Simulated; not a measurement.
# Ga3FeO6: properties of a relaxed candidate, part 2 of 2

The task, for Ga3FeO6: see whether it has a gap, which orbitals make up the states near it and how charge is shared and tighten the relaxation.

DFT PBE, scalar-relativistic, plane waves, PAW. The steps go on from the part before.

### Step 3. The same system, input altered

Contents of input.yaml:

```yaml
crystal:
  lattice:
    - [2.5382237774, 1.4654441812, 4.563570057]
    - [-2.5382237774, 1.4654441812, 4.563570057]
    - [0.0, -2.9308883623, 4.563570057]
  atoms:
    - { symbol: Ga, position: [0.6471531017, 0.6471531017, 0.6471531017] }
    - { symbol: Ga, position: [0.1426660108, 0.1426660108, 0.1426660108] }
    - { symbol: Ga, position: [0.3552456001, 0.3552456001, 0.3552456001] }
    - { symbol: Fe, position: [0.8600824496, 0.8600824496, 0.8600824496], spin: 4.1 }
    - { symbol: O, position: [0.7493297121, 0.0541422823, 0.4418524998] }
    - { symbol: O, position: [0.0541422823, 0.4418524998, 0.7493297121] }
    - { symbol: O, position: [0.4418524998, 0.7493297121, 0.0541422823] }
    - { symbol: O, position: [0.2548571987, 0.9451681202, 0.5494173516], spin: 0.18 }
    - { symbol: O, position: [0.9451681202, 0.5494173516, 0.2548571987], spin: 0.18 }
    - { symbol: O, position: [0.5494173516, 0.2548571987, 0.9451681202], spin: 0.18 }
basis:
  ecutwfc: 420
  ecutrho_ratio: 1
kpoints:
  mp_grid: { grid: [6, 6, 6] }
hamiltonian:
  xc: pbe
scf:
  occupations: { method: gaussian, width: 0.02 }
  max_iter: 75
output:
  forces: true
  eigenvalues: true
  stress: true
magnetization:
  spin_polarized: true
```

Started as:

```
$ dft run input.yaml --threads 4 --pin off --max-ram 8192MiB --backend cpu --events-out ev --progress --plain --runs-dir out
```

The log of the run (excerpt; [...] marks lines left out):

```text
Warning: basis.ecutrho_ratio = 1 (ecutrho = 420 eV) is below the records' recommended 1680 eV
Warning: where an SCF of this run starts from atoms to list the orders of its open shells, Fe (site 3, from 0) starts with 4.00 μB on its 3d shell, in the place of the 4.10 μB that the deck gives it: its open shells can hold no more by Hund's first rule. To start from spheres of the given [...]
settings of this run that can trade accuracy for cost: basis.ecutrho_ratio < 4. Do not mix this run's numbers with those of runs without the same settings; the input reference describes each key
Warning: RAYON_NUM_THREADS=4 ignored (pool sized by the plan → 4); use --threads N
[...]
Pseudopotentials: kind: paw
Pseudopotential: Ga, paw, valence charge 13, recommended cutoff 420 eV (normal), Ga.paw
Pseudopotential: Fe, paw, valence charge 16, recommended cutoff 420 eV (normal), Fe.paw
Pseudopotential: O, paw, valence charge 6, recommended cutoff 420 eV (normal), O.paw
Functional definition: PBE
[...]
Crystal: 10 atoms, lattice volume = 101.849 Å³
[...]
Magnetization: 5.0000 μB (48.0000 up, 43.0000 down)
Absolute magnetization: 5.4430 μB (∫|ρ↑−ρ↓|, with the PAW one-centre terms)
Spin contamination: 0.0045 ħ² per cell (⟨S²⟩ above its minimum at these occupations)
[...]
Free energy (F): -19243.006648 eV
[...]
E sigma→0 (E₀):  -19243.006648 eV
Fermi energy:    10.270472 eV
[...]
--- Forces (eV/Å), atoms counted from 1 ---
  atom   1  Ga    -0.00000000    -0.00000000    -0.01272366
  atom   2  Ga     0.00000000    -0.00000000    -0.22382675
  atom   3  Ga     0.00000000     0.00000000     0.44994925
  atom   4  Fe     0.00000000    -0.00000000    -0.02508024
  atom   5  O     -0.00071789    -0.00731482    -0.07721995
  atom   6  O     -0.00597587     0.00427912    -0.07721995
  atom   7  O      0.00669376     0.00303570    -0.07721995
  atom   8  O      0.00604230     0.03963229     0.01486843
[...]
--- Stress (GPa, compression-positive) ---
       27.813527       0.000000       0.000000
       -0.000000      27.813527       0.000000
        0.000000       0.000000      33.273047
  P = ⅓ Tr σ = 29.6334 GPa (296.334 kbar)
--- Band table (eV; the first three rows and the last of 80) ---
[...]
settings of this run that can trade accuracy for cost: basis.ecutrho_ratio < 4. Do not mix this run's numbers with those of runs without the same settings; the input reference describes each key
```

Wall time 25 s (4 threads of Arm Neoverse V1, shared host); peak memory 0.63 GiB.

### Step 4. Checking the result

The run converged and reported no error, with warnings (cutoff below recommended, given moment on shells). It gives a pressure of 30 GPa, far from the sound run.

In the input, basis.ecutrho_ratio is 1. The density cutoff must be at least four times the energy cutoff of the waves.

To undo it: delete basis.ecutrho_ratio (the default then holds).

```tsv
run	ending	energy change	pressure (GPa)	gap (eV)	abs. moment (μB)	force (eV/Å)	cycles	time
step 2	converged	0	0.0	0.74	5.02	0.00	-	2.1 min
altered	converged	-750.3 meV/atom	29.6	0.77	5.44	0.45	14	25 s
```

Changing the numerical grids moves the energy by -750.3 meV/atom, and the pressure goes from 0.0 to 29.6 GPa, the gap on the mesh goes from 0.74 to 0.77 eV, the absolute moment goes from 5.02 to 5.44 μB and the largest force goes from 0.00 to 0.45 eV/Å. The log warns that the cutoff is under what these potentials recommend, so the shift holds truncation error.

### Step 5. Tight relaxation for the response runs, on the response runs' mesh and smearing

Contents of input.yaml:

```yaml
crystal:
  lattice:
    - [2.5382237774, 1.4654441812, 4.563570057]
    - [-2.5382237774, 1.4654441812, 4.563570057]
    - [0.0, -2.9308883623, 4.563570057]
  atoms:
    - { symbol: Ga, position: [0.6471531017, 0.6471531017, 0.6471531017] }
    - { symbol: Ga, position: [0.1426660108, 0.1426660108, 0.1426660108] }
    - { symbol: Ga, position: [0.3552456001, 0.3552456001, 0.3552456001] }
    - { symbol: Fe, position: [0.8600824496, 0.8600824496, 0.8600824496], spin: 4.1 }
    - { symbol: O, position: [0.7493297121, 0.0541422823, 0.4418524998] }
    - { symbol: O, position: [0.0541422823, 0.4418524998, 0.7493297121] }
    - { symbol: O, position: [0.4418524998, 0.7493297121, 0.0541422823] }
    - { symbol: O, position: [0.2548571987, 0.9451681202, 0.5494173516], spin: 0.18 }
    - { symbol: O, position: [0.9451681202, 0.5494173516, 0.2548571987], spin: 0.18 }
    - { symbol: O, position: [0.5494173516, 0.2548571987, 0.9451681202], spin: 0.18 }
basis:
  ecutwfc: 420
kpoints:
  mp_grid: { grid: [6, 6, 6] }
hamiltonian:
  xc: pbe
scf:
  occupations: { method: gaussian, width: 0.02 }
output:
  forces: true
  stress: true
  eigenvalues: true
  populations: true
magnetization:
  spin_polarized: true
relax:
  adjacent_minimum: "off"
  f_tol: 0.001
  max_steps: 60
  cell: { stress_tol: 0.01 }
```

Started as:

```
$ dft run input.yaml --threads 4 --pin off --max-ram 8192MiB --backend cpu --events-out ev --progress --plain --runs-dir out
```

The log of the run (excerpt; [...] marks lines left out):

```text
Warning: where an SCF of this run starts from atoms to list the orders of its open shells, Fe (site 3, from 0) starts with 4.00 μB on its 3d shell, in the place of the 4.10 μB that the deck gives it: its open shells can hold no more by Hund's first rule. To start from spheres of the given [...]
Warning: RAYON_NUM_THREADS=4 ignored (pool sized by the plan → 4); use --threads N
[...]
Pseudopotentials: kind: paw
Pseudopotential: Ga, paw, valence charge 13, recommended cutoff 420 eV (normal), Ga.paw
Pseudopotential: Fe, paw, valence charge 16, recommended cutoff 420 eV (normal), Fe.paw
Pseudopotential: O, paw, valence charge 6, recommended cutoff 420 eV (normal), O.paw
Functional definition: PBE
[...]
Crystal: 10 atoms, lattice volume = 101.849 Å³
Basis set: ecut = 420 eV, 1971 PW (Γ), exchange–correlation on 80×80×80 points (8 copies of the dense FFT grid, shifted against one another)
Bands: 58, of which v1, the nominal top of the filled ones, is band 46 counted from 1 (45 counted from 0)
Symmetry: 3 space group operations
[...]
    - { symbol: Ga, position: [0.3552449660642976, 0.3552449660642976, 0.3552449660642976] }
    - { symbol: Fe, position: [0.8600678717936923, 0.8600678717936923, 0.8600678717936923] }
    - { symbol: O, position: [0.749336778208963, 0.0541321677441749, 0.4418501443840196] }
    - { symbol: O, position: [0.05413216774417484, 0.4418501443840195, 0.749336778208963] }
    - { symbol: O, position: [0.44185014438401954, 0.7493367782089629, 0.05413216774417495] }
    - { symbol: O, position: [0.2548606663156445, 0.9451521800242327, 0.5494028348570059] }
    - { symbol: O, position: [0.9451521800242328, 0.5494028348570058, 0.2548606663156447] }
    - { symbol: O, position: [0.5494028348570058, 0.2548606663156445, 0.9451521800242328] }
--- Löwdin populations: 10 sites ---
  site symbol       q [e]    m [muB]
     0     Ga     12.0522     0.0086
     1     Ga     12.0641     0.0050
     2     Ga     12.0073     0.0155
     3     Fe     14.4181     3.9489
     4      O      6.6866     0.1135
     5      O      6.6866     0.1135
     6      O      6.6866     0.1135
     7      O      6.6908     0.2194
     8      O      6.6908     0.2194
     9      O      6.6908     0.2194
  spilling = 0.003584 (of n_electrons = 91.000000)
```

Run time: 2 min. Hardware: 4 threads of Arm Neoverse V1, shared host; peak memory 0.7 GiB.

Relaxation path:

```csv
step,E - E(step 1) (eV/cell),largest force component (eV/Å),pressure (GPa),volume (Å³)
1,0.0000,0.0027,-0.01,101.85
2,0.0000,0.0022,0.00,101.85
3,0.0000,0.0017,0.00,101.85
4,0.0000,0.0006,0.00,101.85
5,0.0000,0.0006,0.00,101.85
6,0.0000,0.0005,0.00,101.84
7,0.0000,0.0005,0.00,101.84
```

Step 1 is the start. Steps 5, 7 each repeat the geometry before them on a plane-wave basis chosen anew, so the energy can jump there without any move.

Lengths and angles in the start's conventional setting:

|  | before | after | change |
| --- | --- | --- | --- |
| a (Å) | 5.076 | 5.076 | 0.0 % |
| b (Å) | 5.076 | 5.076 | 0.0 % |
| c (Å) | 13.691 | 13.691 | 0.0 % |
| volume (Å³/atom) | 10.18 | 10.18 | 0.0 % |
| shortest distance (Å) | 1.949 | 1.949 | 0.0 % |
| space group (0.01 Å) | R3 | R3 | same |

Forces and stress were held to the start's 3 operations: a distortion of lower symmetry was not tested.

By site:

```tsv
atom	moment in the atom's sphere (μB)	Löwdin electrons
Ga1	0.01	12.05
Ga2	0.00	12.06
Ga3	0.01	12.01
Fe4	3.73	14.42
O5	0.09	6.69
O6	0.09	6.69
O7	0.09	6.69
O8	0.16	6.69
O9	0.16	6.69
O10	0.16	6.69
```

The Löwdin counts miss 0.33 of the 91 electrons, which the atomic orbitals do not span, so they are no charges.

### Step 6. Changing settings: scf.algorithm density_mixing

Contents of input.yaml:

```yaml
crystal:
  lattice:
    - [2.5381265235, 1.4653880316, 4.5637102578]
    - [-2.5381265235, 1.4653880316, 4.5637102578]
    - [0.0, -2.9307760631, 4.5637102579]
  atoms:
    - { symbol: Ga, position: [0.6471728614, 0.6471728614, 0.6471728614] }
    - { symbol: Ga, position: [0.1426938561, 0.1426938561, 0.1426938561] }
    - { symbol: Ga, position: [0.3552449661, 0.3552449661, 0.3552449661] }
    - { symbol: Fe, position: [0.8600678718, 0.8600678718, 0.8600678718], spin: 4.1 }
    - { symbol: O, position: [0.7493367782, 0.0541321677, 0.4418501444] }
    - { symbol: O, position: [0.0541321677, 0.4418501444, 0.7493367782] }
    - { symbol: O, position: [0.4418501444, 0.7493367782, 0.0541321677] }
    - { symbol: O, position: [0.2548606663, 0.94515218, 0.5494028349], spin: 0.18 }
    - { symbol: O, position: [0.94515218, 0.5494028349, 0.2548606663], spin: 0.18 }
    - { symbol: O, position: [0.5494028349, 0.2548606663, 0.94515218], spin: 0.18 }
basis:
  ecutwfc: 420
kpoints:
  mp_grid: { grid: [6, 6, 6] }
hamiltonian:
  xc: pbe
scf:
  occupations: { method: gaussian, width: 0.02 }
  algorithm: density_mixing
output:
  forces: true
  eigenvalues: true
  stress: true
magnetization:
  spin_polarized: true
```

Started as:

```
$ dft run input.yaml --threads 4 --pin off --max-ram 8192MiB --backend cpu --events-out ev --progress --plain --runs-dir out
```

The log of the run (excerpt; [...] marks lines left out):

```text
Warning: where an SCF of this run starts from atoms to list the orders of its open shells, Fe (site 3, from 0) starts with 4.00 μB on its 3d shell, in the place of the 4.10 μB that the deck gives it: its open shells can hold no more by Hund's first rule. To start from spheres of the given [...]
Warning: RAYON_NUM_THREADS=4 ignored (pool sized by the plan → 4); use --threads N
[...]
Pseudopotentials: kind: paw
Pseudopotential: Ga, paw, valence charge 13, recommended cutoff 420 eV (normal), Ga.paw
Pseudopotential: Fe, paw, valence charge 16, recommended cutoff 420 eV (normal), Fe.paw
Pseudopotential: O, paw, valence charge 6, recommended cutoff 420 eV (normal), O.paw
Functional definition: PBE
[...]
Crystal: 10 atoms, lattice volume = 101.844 Å³
Basis set: ecut = 420 eV, 1971 PW (Γ), exchange–correlation on 80×80×80 points (8 copies of the dense FFT grid, shifted against one another)
Bands: 58, of which v1, the nominal top of the filled ones, is band 46 counted from 1 (45 counted from 0)
Symmetry: 3 space group operations
[...]
SCF converged after 14 iterations
Magnetization: 5.0000 μB (48.0000 up, 43.0000 down)
Absolute magnetization: 5.0207 μB (∫|ρ↑−ρ↓|, with the PAW one-centre terms)
Spin contamination: 0.0046 ħ² per cell (⟨S²⟩ above its minimum at these occupations)
[...]
Free energy (F): -19235.503948 eV
[...]
E sigma→0 (E₀):  -19235.503948 eV
Fermi energy:    10.248226 eV
[...]
--- Forces (eV/Å), atoms counted from 1 ---
  atom   1  Ga     0.00000000    -0.00000000    -0.00012338
  atom   2  Ga    -0.00000000    -0.00000000    -0.00008118
  atom   3  Ga    -0.00000000     0.00000000     0.00048928
  atom   4  Fe    -0.00000000     0.00000000     0.00031698
  atom   5  O      0.00005660    -0.00008905    -0.00011341
  atom   6  O     -0.00010542    -0.00000449    -0.00011341
  atom   7  O      0.00004882     0.00009355    -0.00011341
  atom   8  O      0.00000084    -0.00000441    -0.00009005
[...]
--- Stress (GPa, compression-positive) ---
        0.003386       0.000000      -0.000000
       -0.000000       0.003386      -0.000000
       -0.000000      -0.000000       0.002761
  P = ⅓ Tr σ = 0.0032 GPa (0.032 kbar)
--- Band table (eV; the first three rows and the last of 80) ---
[...]
```

Run time: 25 s. Hardware: 4 threads of Arm Neoverse V1, shared host; peak memory 0.68 GiB.

```tsv
run	ending	energy change	pressure (GPa)	gap (eV)	abs. moment (μB)	force (eV/Å)	cycles	time
step 5	converged	0	0.0	0.74	5.02	0.00	-	2 min
variant	converged	0.0 meV/atom	0.0	0.74	5.02	0.00	14	25 s
```

Same state: the changed solver leaves the energy within 0.5 meV/atom.

### Step 7. Summary of results

What follows sums up all 2 parts.

| quantity | value |
| --- | --- |
| gap | 0.73 eV, indirect on the path |
| Bader charges | Ga +1.89, Fe +1.73, O -1.25 to -1.22 e |

In words: The gap is 0.73 eV, with the valence top between Γ and T and the conduction bottom at T on the path. Of the projected weight, the top eV of the valence band is O 2p (65 %) and Fe 3d (31 %), and the lowest eV of the conduction band Fe 3d (85 %). Bader charges of up to 1.9 e point to polar bonding. The two spin channels have gaps of 1.75 and 1.93 eV. Other magnetic orders were not searched.
